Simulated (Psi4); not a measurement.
# USCAN/def2-QZVP (density fitting, core potential, sweep point 5) run of InHCl (SMILES [Cl][InH])

What is the vertical electron affinity of InHCl at USCAN/def2-QZVP (density fitting, core potential, sweep point 5)? 

Program for the calculation: Psi4 1.11.

## 1. The molecule

InHCl has 3 atoms, charge 0, and is taken as a doublet. SMILES: `[Cl][InH]`. The shape is that of a PBE0-D4/def2-TZVP optimisation.

Bond lengths: Cl1–In2 2.365 Å, In2–H3 1.773 Å. Angles: Cl1–In2–H3 115.3°.

## 2. A single-point energy at USCAN/def2-QZVP (density fitting, core potential, sweep point 5)

The input, job.inp:

```
memory 1600 mb

molecule m {
  0 2
  Cl    -1.649800     0.396800    -0.867400
  In     0.409500     0.542400     0.286100
  H      1.229400    -1.003900     0.568100
  units angstrom
  symmetry c1
}

set {
  reference            uks
  puream               true
  scf_type             df
  dft_radial_points    99
  dft_spherical_points 590
  maxiter              150
}

result, w = energy("scan/def2-QZVP", return_wfn=True)
print_variables()
```

Run with:

```
psi4 -i job.inp -o job.out -n 1
```

job.out:

```text
[...]
    !!!  WARNING: ECP capability is in beta. Please check occupations closely.  !!!
[...]
  Running in c1 symmetry.
[...]
  Nuclear repulsion =   88.717601164286492
[...]
  Multiplicity = 2
[...]
  Nalpha       = 20
  Nbeta        = 19
[...]
    Number of basis functions: 182
[...]
   @DF-UKS iter   1:  -650.84581105196787   -6.48566e-01   4.16719e-03 DIIS/ADIIS
[...]
   @DF-UKS iter  10:  -651.07286225943267   -5.64162e-08   7.00085e-07 DIIS
[...]
   @S^2 Observed:                7.596326697E-01
[...]
    Orbital Energies [Eh]
    ---------------------
    Alpha Occupied:
       1A   -101.192561     2A     -9.336845     3A     -7.079494
       4A     -7.075281     5A     -7.074825     6A     -4.646544
       7A     -3.047072     8A     -3.040652     9A     -3.038163
      10A     -0.767135    11A     -0.732489    12A     -0.729445
      13A     -0.727290    14A     -0.725273    15A     -0.705767
      16A     -0.407587    17A     -0.317284    18A     -0.284653
      19A     -0.282292    20A     -0.210571
    Alpha Virtual:
      21A     -0.100226    22A     -0.023646    23A      0.020628
      24A      0.053929    25A      0.072836    26A      0.077495
[...]
  @DF-UKS Final Energy:  -651.07286225943267
   => Energetics <=
    Nuclear Repulsion Energy =             88.7176011642864921
    One-Electron Energy =               -1148.4603327785312104
    Two-Electron Energy =                 454.1167797419506087
    DFT Exchange-Correlation Energy =     -45.4469103871384661
    Empirical Dispersion Energy =           0.0000000000000000
    VV10 Nonlocal Energy =                  0.0000000000000000
    Total Energy =                       -651.0728622594326680
[...]
 Multipole Moments:
 ------------------------------------------------------------------------------------
     Multipole            Electronic (a.u.)      Nuclear  (a.u.)        Total (a.u.)
 ------------------------------------------------------------------------------------
 L = 1.  Multiply by 2.5417464519 to convert [e a0] to [Debye]
 Dipole X            :         35.4029240          -34.3160511            1.0868729
 Dipole Y            :          4.5617986           -4.3716373            0.1901613
 Dipole Z            :          0.0000002            0.0000000            0.0000002
 Magnitude           :                                                    1.1033830
[...]
```

Wall time 28 s (1 thread of Intel Xeon 6975P-C (Granite Rapids), shared host); peak memory 1.2 GiB.

## 3. The singlet anion, same level

The input, calc.dat:

```
memory 1600 MB

molecule m {
  -1 1
  Cl    -1.649800     0.396800    -0.867400
  In     0.409500     0.542400     0.286100
  H      1.229400    -1.003900     0.568100
  symmetry c1
}

set {
  reference rks
  puream true
  scf_type df
  dft_radial_points 99
  dft_spherical_points 590
}

E, wfn = energy('scan/def2-QZVP', return_wfn=True)
```

Run with:

```
psi4 -n 1 calc.dat calc.out
```

calc.out:

```text
[...]
    !!!  WARNING: ECP capability is in beta. Please check occupations closely.  !!!
[...]
  Running in c1 symmetry.
[...]
  Nuclear repulsion =   88.717601164286492
[...]
  Multiplicity = 1
[...]
  Nalpha       = 20
  Nbeta        = 20
[...]
    Number of basis functions: 182
[...]
   @DF-RKS iter   1:  -650.75639876458899   -5.59154e-01   4.89706e-03 ADIIS/DIIS
[...]
   @DF-RKS iter  10:  -651.13392130076477   -1.30709e-08   5.40002e-07 DIIS
[...]
    Orbital Energies [Eh]
    ---------------------
    Doubly Occupied:
       1A   -100.998492     2A     -9.144041     3A     -6.885021
       4A     -6.883228     5A     -6.882033     6A     -4.404785
       7A     -2.805169     8A     -2.799554     9A     -2.795513
      10A     -0.566060    11A     -0.489060    12A     -0.488429
      13A     -0.484395    14A     -0.482515    15A     -0.475567
      16A     -0.186787    17A     -0.105652    18A     -0.101909
      19A     -0.093075    20A      0.027446
[...]
  @DF-RKS Final Energy:  -651.13392130076477
   => Energetics <=
    Nuclear Repulsion Energy =             88.7176011642864921
    One-Electron Energy =               -1156.9097392412149929
    Two-Electron Energy =                 462.7141737634380547
    DFT Exchange-Correlation Energy =     -45.6559569872742870
    Empirical Dispersion Energy =           0.0000000000000000
    VV10 Nonlocal Energy =                  0.0000000000000000
    Total Energy =                       -651.1339213007647686
[...]
 Multipole Moments:
 ------------------------------------------------------------------------------------
     Multipole            Electronic (a.u.)      Nuclear  (a.u.)        Total (a.u.)
 ------------------------------------------------------------------------------------
 L = 1.  Multiply by 2.5417464519 to convert [e a0] to [Debye]
 Dipole X            :         34.5286801          -34.3160511            0.2126290
 Dipole Y            :          4.2978574           -4.3716373           -0.0737799
 Dipole Z            :          0.0000281            0.0000000            0.0000281
 Magnitude           :                                                    0.2250657
[...]
```

It took 18 s on 1 thread of Intel Xeon 6975P-C (Granite Rapids), shared host; peak memory 1.2 GiB.

## 4. Summary of results

At USCAN/def2-QZVP (density fitting, core potential, sweep point 5):

| quantity | value |
| --- | --- |
| doublet InHCl: total energy | -651.07286 Eh |
| doublet InHCl: dipole moment | 2.80 D |
| doublet InHCl: HOMO energy (highest over α and β) | -5.73 eV |
| doublet InHCl: LUMO energy (lowest over α and β) | -3.99 eV |
| doublet InHCl: ⟨S²⟩ | 0.760 |
| singlet anion: total energy | -651.13392 Eh |
| singlet anion: HOMO energy | 0.75 eV |
| singlet anion: LUMO energy | 2.57 eV |
| singlet anion: HOMO–LUMO gap (to an unbound level, set by the basis) | 1.83 eV |
| vertical electron affinity (to the singlet anion) | 1.662 eV |

At fixed nuclei the extra electron is bound by 1.66 eV (160 kJ/mol). The HOMO (singlet anion) lies at positive energy, 0.75 eV, as semi-local functionals often give for anions; only total energies tell whether the electron is bound.
